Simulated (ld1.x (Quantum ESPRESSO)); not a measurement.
# Pseudopotential generation for promethium: TM, PBEsol

Task: generate the file, and judge it by its errors in other configurations, its logarithmic derivatives, its ghosts and its cutoff.

Program: ld1.x (Quantum ESPRESSO) 7.5. Reference atom: PBEsol, scalar-relativistic, spherical and spin-unpolarised. All values are calculated.

### Step 1. Settings

Typed settings, in words:

* element: promethium (Pm, Z = 61)
* type: norm-conserving Troullier–Martins (Kleinman–Bylander form)
* frozen core: [Xe]
* valence charge: 7
* reference configuration: 4f5 5d0 6s1.5 6p0.5
* partial waves: 6s (bound): rc 2.75 bohr; 6p (bound): rc 3.70 bohr; 5d (bound, empty): rc 2.80 bohr; 4f (bound): rc 0.95 bohr
* local potential: all-electron potential smoothed inside 2.40 bohr (lloc = -1)
* core correction: Bessel-smoothed model core inside 0.75 bohr

An earlier all-electron run gives the scale for the radii.

All-electron outer shells of the reference configuration (PBEsol, scalar-relativistic, ld1.x):

```csv
shell,level (eV),outermost node (bohr),outermost maximum (bohr)
5s,-42.56,0.70,1.29
5p,-23.33,0.75,1.46
6s,-3.92,1.73,3.68
4f,-2.82,–,0.64
5d,-2.30,0.86,2.17
6p,-1.51,2.09,4.96
```

### Step 2. The generation run

File Pm.in:

```
 &input
   title='Pm', zed=61., rel=1, dft='PBESOL', iswitch=3,
   config='[Xe] 4f5 5d0 6s1.5 6p0.5',
   nld=4, rlderiv=4.00, eminld=-2.0, emaxld=5.0, deld=0.02
 /
 &inputp
   pseudotype=2, tm=.true., lloc=-1, rcloc=2.40,
   nlcc=.true., new_core_ps=.true., rcore=0.75,
   file_pseudopw='Pm.UPF', file_wfcaegen='ae.wfc', file_wfcncgen='nc.wfc', file_beta='beta', file_chi='chi'
 /
4
6S  1  0   1.50   0.00  2.75  2.75  0.0
6P  2  1   0.50   0.00  3.70  3.70  0.0
5D  3  2   0.00   0.00  2.80  2.80  0.0
4F  4  3   5.00   0.00  0.95  0.95  0.0
 &test
   configts(1)='4f5 5d0 6s1.5 6p0.5'
 /
```

Run with:

```console
$ ld1.x < Pm.in > Pm.out
```

What the program wrote to Pm.out (without the banner and most projector matrices):

```text
     Program LD1 v.7.5
     --------------------------- All-electron run ----------------------------

     Pm
     scalar relativistic calculation

     atomic number is 61.00
     dft =PBESOL   lsd =0 sic =0 latt =0  beta=0.20 tr2=1.0E-14
     Exchange-correlation= PBESOL
                           (   1   4  10   8   0   0   0)
     mesh =1259 r(mesh) = 100.89962 a.u. xmin = -7.00 dx = 0.01250
     1 Ry =  13.60569312 eV, c = 137.03599908

     n l     nl                  e(Ry)          e(Ha)          e(eV)
     1 0     1S 1( 2.00)     -3307.8446     -1653.9223    -45005.5182
     2 0     2S 1( 2.00)      -537.8739      -268.9370     -7318.1474
     2 1     2P 1( 6.00)      -480.3915      -240.1958     -6536.0594
     3 0     3S 1( 2.00)      -117.3109       -58.6555     -1596.0963
     3 1     3P 1( 6.00)       -99.2646       -49.6323     -1350.5633
     4 0     4S 1( 2.00)       -23.3444       -11.6722      -317.6168
     4 1     4P 1( 6.00)       -17.4222        -8.7111      -237.0405
     3 2     3D 1(10.00)       -74.5214       -37.2607     -1013.9155
     5 0     5S 1( 2.00)        -3.1279        -1.5639       -42.5567
     5 1     5P 1( 6.00)        -1.7149        -0.8575       -23.3326
     4 2     4D 1(10.00)        -9.0607        -4.5303      -123.2768
     4 3     4F 1( 5.00)        -0.2072        -0.1036        -2.8193
     5 2     5D 1( 0.00)        -0.1692        -0.0846        -2.3015
     6 0     6S 1( 1.50)        -0.2879        -0.1440        -3.9176
     6 1     6P 1( 0.50)        -0.1110        -0.0555        -1.5107

     final scf error:  6.3E-15 reached in  31 iterations

     Etot =  -20033.855402 Ry,  -10016.927701 Ha, -272574.488674 eV

     Ekin =   21367.926815 Ry,   10683.963408 Ha,  290725.454924 eV
     Encl =  -48718.686955 Ry,  -24359.343477 Ha, -662851.504062 eV
     Eh   =    7766.889213 Ry,    3883.444607 Ha,  105673.911158 eV
     Exc  =    -449.984476 Ry,    -224.992238 Ha,   -6122.350694 eV

     normalization and overlap integrals

     s(1S/1S) =  1.000000  <r> =   0.0232  <r2> =    0.0007  r(max) =   0.0148
     s(2S/2S) =  1.000000  <r> =   0.0990  <r2> =    0.0116  r(max) =   0.0843
     s(2P/2P) =  1.000000  <r> =   0.0871  <r2> =    0.0093  r(max) =   0.0673
     s(3S/3S) =  1.000000  <r> =   0.2606  <r2> =    0.0776  r(max) =   0.2379
     s(3P/3P) =  1.000000  <r> =   0.2589  <r2> =    0.0777  r(max) =   0.2350
     s(4S/4S) =  1.000000  <r> =   0.5930  <r2> =    0.3969  r(max) =   0.5497
     s(4P/4P) =  1.000000  <r> =   0.6280  <r2> =    0.4485  r(max) =   0.5779
     s(3D/3D) =  1.000000  <r> =   0.2363  <r2> =    0.0657  r(max) =   0.1924
     s(5S/5S) =  1.000000  <r> =   1.4397  <r2> =    2.3328  r(max) =   1.2861
     s(5P/5P) =  1.000000  <r> =   1.6918  <r2> =    3.2559  r(max) =   1.4574
     s(4D/4D) =  1.000000  <r> =   0.6885  <r2> =    0.5503  r(max) =   0.6000
     s(4F/4F) =  1.000000  <r> =   1.0632  <r2> =    1.5996  r(max) =   0.6387
     s(5D/5D) =  1.000000  <r> =   3.2120  <r2> =   12.8262  r(max) =   2.1741
     s(6S/6S) =  1.000000  <r> =   4.3207  <r2> =   21.1719  r(max) =   3.6753
     s(6P/6P) =  1.000000  <r> =   5.9213  <r2> =   40.1540  r(max) =   4.9611

     ------------------------ End of All-electron run ------------------------

     --------------------- Generating NC pseudopotential ---------------------

      Generating local potential from pseudized AE potential:
      Matching radius rcloc =   2.4000

      Local pseudo, rcloc= 2.373 Estimated cut-off energy=     4.44 Ry

      Computing core charge for nlcc:

       r > 0.75 : true rho core
      Core charge pseudized with two Bessel functions
      Integrated core pseudo-charge :  35.47

      Wfc   6S  rcut= 2.757  Using Troullier-Martins method

      Wfc   6P  rcut= 3.721  Using Troullier-Martins method

      Wfc   5D  rcut= 2.827  Using Troullier-Martins method

      Wfc   4F  rcut= 0.941  Using Troullier-Martins method

     ------------------- End of pseudopotential generation -------------------

     [... the all-electron block is printed once more ...]


     Computing logarithmic derivative in   3.98643
     Computing logarithmic derivative in   3.98643
     Computing the partial wave expansion
     R is outside the sphere for l=    0 j= 0.00
     R is outside the sphere for l=    1 j= 0.00
     R is outside the sphere for l=    2 j= 0.00
     R is outside the sphere for l=    3 j= 0.00

     ---------------------- Testing the pseudopotential ----------------------

     Pm
     scalar relativistic calculation

     atomic number is 61.00   valence charge is  7.00
     dft =PBESOL   lsd =0 sic =0 latt =0  beta=0.20 tr2=1.0E-14
     mesh =1259 r(mesh) = 100.89962 xmin = -7.00 dx = 0.01250

     n l     nl             e AE (Ry)        e PS (Ry)    De AE-PS (Ry)
     4 3     4F   1( 5.00)       -0.20722       -0.20701       -0.00020
     3 2     5D   1( 0.00)       -0.16915       -0.16915       -0.00000
     1 0     6S   1( 1.50)       -0.28794       -0.28794       -0.00000
     2 1     6P   1( 0.50)       -0.11103       -0.11103       -0.00000

     eps = 6.2E-16  iter =  9

     Etot =  -20033.855402 Ry,  -10016.927701 Ha, -272574.488674 eV
     Etotps =  -136.833985 Ry,     -68.416993 Ha,   -1861.721214 eV

     Ekin =     135.249501 Ry,      67.624750 Ha,    1840.163201 eV
     Encl =     -73.352235 Ry,     -36.676118 Ha,    -998.008004 eV
     Ehrt =      28.078061 Ry,      14.039030 Ha,     382.021476 eV
     Ecxc =    -122.894627 Ry,     -61.447313 Ha,   -1672.066581 eV
     (Ecc =    -107.702847 Ry,     -53.851424 Ha,   -1465.371888 eV)
     Epseu=    -103.914684 Ry,     -51.957342 Ha,   -1413.831307 eV

     ---------------------- End of pseudopotential test ----------------------
```

Wall time 3 s (1 thread of Intel Xeon Platinum 8375C at 2.90GHz, shared host). This counts the later configuration tests of the new file too.

Partial waves on a coarse radial grid (AE all-electron, PS pseudo):

| r (bohr) | 6p AE | 6p PS |
| --- | --- | --- |
| 0.185 | -0.0723 | 0.0019 |
| 0.370 | 0.0657 | 0.0075 |
| 0.555 | 0.0968 | 0.0163 |
| 0.740 | -0.0009 | 0.0280 |
| 0.925 | -0.1056 | 0.0417 |
| 1.110 | -0.1690 | 0.0567 |
| 1.295 | -0.1872 | 0.0724 |
| 1.480 | -0.1704 | 0.0883 |
| 1.665 | -0.1303 | 0.1044 |
| 1.850 | -0.0769 | 0.1209 |
| 2.035 | -0.0175 | 0.1383 |
| 2.220 | 0.0431 | 0.1575 |
| 2.405 | 0.1018 | 0.1791 |
| 2.590 | 0.1569 | 0.2040 |
| 2.775 | 0.2073 | 0.2323 |
| 2.960 | 0.2528 | 0.2636 |
| 3.145 | 0.2932 | 0.2967 |
| 3.330 | 0.3288 | 0.3294 |
| 3.515 | 0.3596 | 0.3596 |
| 3.700 | 0.3857 | 0.3857 |
| 3.885 | 0.4075 | 0.4075 |
| 4.070 | 0.4251 | 0.4251 |
| 4.255 | 0.4387 | 0.4387 |
| 4.440 | 0.4487 | 0.4487 |
| 4.625 | 0.4553 | 0.4553 |
| 4.810 | 0.4589 | 0.4589 |

### Step 3. Testing the new file in other configurations

File Pm.test.in:

```
 &input
   title='Pm', zed=61., rel=1, dft='PBESOL', iswitch=2,
   config='[Xe] 4f5 5d0 6s1.5 6p0.5'
 /
 &test
   file_pseudo='Pm.UPF', nconf=8,
   configts(1)='4f5 5d0 6s1.5 6p0.5',
   configts(2)='4f5 5d0 6s2 6p0',
   configts(3)='4f5 5d0 6s1 6p0',
   configts(4)='4f5 5d0 6s0 6p0',
   configts(5)='4f5 5d0.5 6s1.5 6p0',
   configts(6)='4f4 5d0 6s2 6p0',
   configts(7)='4f5 5d0 6s1 6p1',
   configts(8)='4f6 5d0 6s0 6p0'
 /
```

Run with:

```console
$ ld1.x < Pm.test.in > Pm.test.out
```

Pm.test.out, the pseudopotential blocks, each with the warnings that came before it:

```text
     ---------------------- Testing the pseudopotential ----------------------

     Pm
     scalar relativistic calculation

     atomic number is 61.00   valence charge is  7.00
     dft =PBESOL   lsd =0 sic =0 latt =0  beta=0.20 tr2=1.0E-14
     mesh =1259 r(mesh) = 100.89962 xmin = -7.00 dx = 0.01250

     n l     nl             e AE (Ry)        e PS (Ry)    De AE-PS (Ry)
     4 3     4F   1( 5.00)       -0.20722       -0.20701       -0.00020
     3 2     5D   1( 0.00)       -0.16915       -0.16915       -0.00000
     1 0     6S   1( 1.50)       -0.28794       -0.28794       -0.00000
     2 1     6P   1( 0.50)       -0.11103       -0.11103       -0.00000

     eps = 3.5E-15  iter =  7

     Etot =  -20033.855402 Ry,  -10016.927701 Ha, -272574.488674 eV
     Etotps =  -136.833986 Ry,     -68.416993 Ha,   -1861.721217 eV

     Ekin =     135.249500 Ry,      67.624750 Ha,    1840.163192 eV
     Encl =     -73.352235 Ry,     -36.676118 Ha,    -998.008003 eV
     Ehrt =      28.078061 Ry,      14.039030 Ha,     382.021475 eV
     Ecxc =    -122.894627 Ry,     -61.447313 Ha,   -1672.066580 eV
     (Ecc =    -107.702847 Ry,     -53.851424 Ha,   -1465.371888 eV)
     Epseu=    -103.914684 Ry,     -51.957342 Ha,   -1413.831300 eV

     ---------------------- End of pseudopotential test ----------------------

     ---------------------- Testing the pseudopotential ----------------------

     Pm
     [...]
     n l     nl             e AE (Ry)        e PS (Ry)    De AE-PS (Ry)
     4 3     4F   1( 5.00)       -0.16088       -0.15768       -0.00320
     3 2     5D   1( 0.00)       -0.13369       -0.13272       -0.00097
     1 0     6S   1( 2.00)       -0.26167       -0.26149       -0.00018
     2 1     6P   1( 0.00)       -0.08849       -0.08869        0.00020

     eps = 1.1E-16  iter =  9

     Etot =  -20033.942866 Ry,  -10016.971433 Ha, -272575.678672 eV
     Etotps =  -136.921385 Ry,     -68.460693 Ha,   -1862.910352 eV
     dEtot_ae =      -0.087463 Ry
     dEtot_ps =      -0.087400 Ry,   Delta E=      -0.000063 Ry

     [...]
     ---------------------- End of pseudopotential test ----------------------

     Warning: n=2, l=1 expected 0 nodes, found 1
     ---------------------- Testing the pseudopotential ----------------------

     Pm
     [...]
     n l     nl             e AE (Ry)        e PS (Ry)    De AE-PS (Ry)
     4 3     4F   1( 5.00)       -0.60282       -0.60088       -0.00194
     3 2     5D   1( 0.00)       -0.53494       -0.53558        0.00064
     1 0     6S   1( 1.00)       -0.61061       -0.61138        0.00077
     2 1     6P   1( 0.00)       -0.38535       -0.39840        0.01305  !

     eps = 5.3E-15  iter =  8

     Etot =  -20033.509903 Ry,  -10016.754951 Ha, -272569.787911 eV
     Etotps =  -136.488176 Ry,     -68.244088 Ha,   -1857.016242 eV
     dEtot_ae =       0.345500 Ry
     dEtot_ps =       0.345809 Ry,   Delta E=      -0.000310 Ry

     [...]
     ---------------------- End of pseudopotential test ----------------------

     ---------------------- Testing the pseudopotential ----------------------

     Pm
     [...]
     n l     nl             e AE (Ry)        e PS (Ry)    De AE-PS (Ry)
     4 3     4F   1( 5.00)       -1.11842       -1.12756        0.00914  !
     3 2     5D   1( 0.00)       -0.99548       -1.00543        0.00995  !
     1 0     6S   1( 0.00)       -0.98657       -0.99457        0.00800  !
     2 1     6P   1( 0.00)       -0.70339       -0.70339        0.00000

     eps = 7.4E-16  iter =  7

     Etot =  -20032.713119 Ry,  -10016.356560 Ha, -272558.947124 eV
     Etotps =  -135.687791 Ry,     -67.843896 Ha,   -1846.126449 eV
     dEtot_ae =       1.142283 Ry
     dEtot_ps =       1.146194 Ry,   Delta E=      -0.003911 Ry

     [...]
     ---------------------- End of pseudopotential test ----------------------

     ---------------------- Testing the pseudopotential ----------------------

     Pm
     [...]
     n l     nl             e AE (Ry)        e PS (Ry)    De AE-PS (Ry)
     4 3     4F   1( 5.00)       -0.11708       -0.10873       -0.00835  !
     3 2     5D   1( 0.50)       -0.10807       -0.10609       -0.00198
     1 0     6S   1( 1.50)       -0.24536       -0.24561        0.00025
     2 1     6P   1( 0.00)       -0.08059       -0.08155        0.00096

     eps = 2.7E-15  iter = 12

     Etot =  -20033.876463 Ry,  -10016.938231 Ha, -272574.775213 eV
     Etotps =  -136.854150 Ry,     -68.427075 Ha,   -1861.995564 eV
     dEtot_ae =      -0.021060 Ry
     dEtot_ps =      -0.020164 Ry,   Delta E=      -0.000896 Ry

     [...]
     ---------------------- End of pseudopotential test ----------------------

     Warning: n=4, l=3 expected 0 nodes, found 1
     ---------------------- Testing the pseudopotential ----------------------

     Pm
     [...]
     n l     nl             e AE (Ry)        e PS (Ry)    De AE-PS (Ry)
     4 3     4F   1( 4.00)       -1.17475       -1.41703        0.24228  !
     3 2     5D   1( 0.00)       -0.74022       -0.78836        0.04814  !
     1 0     6S   1( 2.00)       -0.72467       -0.73007        0.00540  !
     2 1     6P   1( 0.00)       -0.46064       -0.46064        0.00000

     eps = 2.1E-15  iter = 12

     Etot =  -20033.298064 Ry,  -10016.649032 Ha, -272566.905706 eV
     Etotps =  -136.176736 Ry,     -68.088368 Ha,   -1852.778875 eV
     dEtot_ae =       0.557338 Ry
     dEtot_ps =       0.657250 Ry,   Delta E=      -0.099912 Ry

     [...]
     ---------------------- End of pseudopotential test ----------------------

     ---------------------- Testing the pseudopotential ----------------------

     Pm
     [...]
     n l     nl             e AE (Ry)        e PS (Ry)    De AE-PS (Ry)
     4 3     4F   1( 5.00)       -0.25162       -0.25579        0.00417
     3 2     5D   1( 0.00)       -0.20251       -0.20427        0.00176
     1 0     6S   1( 1.00)       -0.31148       -0.31206        0.00058
     2 1     6P   1( 1.00)       -0.13092       -0.13089       -0.00003

     eps = 1.3E-15  iter =  9

     Etot =  -20033.766071 Ry,  -10016.883036 Ha, -272573.273264 eV
     Etotps =  -136.744478 Ry,     -68.372239 Ha,   -1860.503401 eV
     dEtot_ae =       0.089331 Ry
     dEtot_ps =       0.089508 Ry,   Delta E=      -0.000177 Ry

     [...]
     ---------------------- End of pseudopotential test ----------------------

     BEWARE! Errors in PS-KS equations
     Warning: n=1, l=0 expected 0 nodes, found 3
     Warning: n=3, l=2 expected 0 nodes, found 2
     ---------------------- Testing the pseudopotential ----------------------

     Pm
     [...]
     n l     nl             e AE (Ry)        e PS (Ry)    De AE-PS (Ry)
     4 3     4F   1( 6.00)       -0.22725       -0.06818       -0.15908  !
     3 2     5D   1( 0.00)       -0.38416       -0.38416        0.00000
     1 0     6S   1( 0.00)       -0.51002       -0.51002        0.00000
     2 1     6P   1( 0.00)       -0.31481       -0.31481        0.00000

     eps = 6.1E-23  iter =  4

     Etot =  -20033.348257 Ry,  -10016.674128 Ha, -272567.588609 eV
     Etotps =  -108.111905 Ry,     -54.055953 Ha,   -1470.937403 eV
     dEtot_ae =       0.507145 Ry
     dEtot_ps =      28.722081 Ry,   Delta E=     -28.214935 Ry

     [...]
     ---------------------- End of pseudopotential test ----------------------
```

1 test gave no usable energy difference (4f6 5d0 6s0 6p0).

Energies count from the reference configuration 4f5 5d0 6s1.5 6p0.5; the error is all-electron less pseudo. A star marks tests that logged a warning.

```tsv
valence configuration	charge	ΔE all-electron (eV)	error AE − PS (meV)
4f5 5d0 6s2 6p0	0	-1.190	-0.9
4f5 5d0 6s1 6p0 *	+1	4.701	-4.2
4f5 5d0 6s0 6p0	+2	15.542	-53
4f5 5d0.5 6s1.5 6p0	0	-0.287	-12
4f4 5d0 6s2 6p0 *	+1	7.583	-1359
4f5 5d0 6s1 6p1	0	1.215	-2.4
```

### Step 4. Does it scatter like the atom?

Taken from the files of the generation run. The phase is arctan(r·u′/u) with u = r·R, unwrapped, with energies in Ry. A pole is an energy at which the radial function vanishes at the test radius. The pseudo phase is shifted by a multiple of π to meet the all-electron one at the reference energy. Levels narrower than the energy grid can be missing from the poles. The last column is the largest difference on the grid between −1 and +1 Ry.

| channel | radius (bohr) | reference (Ry) | poles AE | poles PS | window around the reference with phases within 0.05 rad (Ry) | largest difference near zero (rad) |
| --- | --- | --- | --- | --- | --- | --- |
| s | 3.99 | -0.29 | 0.63, 4.58 | 0.59, 2.79 | below 1.2 | 0.019 |
| p | 3.99 | -0.11 | -1.69, 1.37 | -0.56, 1.29, 4.33 | -0.5 to 1.8 | 3.104 |
| d | 3.99 | -0.17 | 0.09, 2.78 | 0.09, 2.76 | below 4.3 | 0.003 |
| f | 3.99 | -0.21 | -0.19, 1.85, 4.95 | -0.19, 1.95 | below 0.7 | 0.095 |

Phases (rad) along the scan:

| E (Ry) | p AE | p PS | d AE | d PS |
| --- | --- | --- | --- | --- |
| -2.00 | 1.353 | 1.375 | 1.387 | 1.387 |
| -1.52 | -1.756 | 1.340 | 1.356 | 1.356 |
| -1.04 | -1.837 | 1.278 | 1.300 | 1.300 |
| -0.56 | -1.964 | -1.740 | 1.129 | 1.129 |
| -0.08 | -2.463 | -2.463 | -1.283 | -1.283 |
| 0.40 | -4.195 | -4.184 | -1.758 | -1.758 |
| 0.88 | -4.588 | -4.592 | -2.102 | -2.105 |
| 1.36 | -4.711 | -4.728 | -3.842 | -3.859 |
| 1.84 | -4.792 | -4.842 | -4.497 | -4.501 |
| 2.32 | -4.886 | -5.119 | -4.641 | -4.644 |
| 2.80 | -5.105 | -7.243 | -4.715 | -4.718 |
| 3.28 | -6.585 | -7.694 | -4.773 | -4.778 |
| 3.76 | -7.564 | -7.793 | -4.844 | -4.855 |
| 4.24 | -7.724 | -7.846 | -4.991 | -5.032 |
| 4.72 | -7.790 | -7.887 | -5.896 | -6.409 |

### Step 5. Plane-wave convergence, by spherical Bessel functions

A separate test, outside the generator: the pseudo-atom's Hamiltonian at the reference potential is diagonalised in spherical Bessel functions j_l(qr) that vanish at 20 bohr, with q² up to the cutoff.

All-electron valence levels (Ry): 6s -0.2879, 6p -0.1110, 5d -0.1691, 4f -0.2072. The lowest levels of each channel (Ry) by cutoff; the last column sums, over occupied levels, occupation times the distance from the level at 400 Ry. A positive value at high cutoff is not a bound level.

```
cutoff (Ry)     s #1     s #2     p #1     p #2     d #1     f #1  Σ f·Δε (mRy)
          8  -1.9501  -0.2849  -0.3026  -0.1109  -0.1458   0.0780        1429.3
         25  -2.2433  -0.2877  -0.5772  -0.1110  -0.1691   0.0779        1424.9
         50  -2.2459  -0.2879  -0.5776  -0.1110  -0.1692   0.0779        1424.6
        100  -2.2460  -0.2879  -0.5776  -0.1110  -0.1692   0.0779        1424.4
        180  -2.2460  -0.2879  -0.5776  -0.1110  -0.1692   0.0774        1422.0
        400  -2.2460  -0.2879  -0.5776  -0.1110  -0.1692  -0.2070           0.0
```

The sum stays within 10 mRy only somewhere over 300 Ry and within 1 mRy only somewhere over 300 Ry. The sum leaves out empty levels, which can need more. Ghost test: ghost states, bound below the all-electron valence or empty levels of the same l: s at -30.6 eV, p at -7.9 eV.

### Step 6. Outcome

| quantity | value |
| --- | --- |
| cutoffs for 10 and 1 mRy, occupied levels | over 300 Ry and over 300 Ry |
| bound ghosts | s at -30.56 eV, p at -7.86 eV |
| largest test error (AE − PS) | -1359 meV, for 4f4 5d0 6s2 6p0 (one of 3 tests with a warning) (1 test unsolved) |
| largest phase difference near zero energy, channels read | 3.104 rad |

In words: A bound ghost (s, p) makes it unfit for use: electrons can fall into a state that the atom doesn't have. The worst unpolarised test, 4f4 5d0 6s2 6p0, is off by 1359 meV on 7.6 eV; by total energies transferability rates as poor. Of the tests 1 gave no usable energy difference, which is a warning in itself. It counts as very hard, with over 300 Ry needed at the looser tolerance. The slowest occupied level is 4f: taken alone it needs over 300 Ry to come within 1 mRy, against 15 Ry for 6s. Of the channels read, p scatters worst near zero energy, by up to 3.10 rad. A step near π is an extra or missing state, not a misfit of shape. The pseudo curves have a pole with no partner nearby in the atom's: p at -0.56 Ry. These are tests on the free atom; a crystal test is still owed.
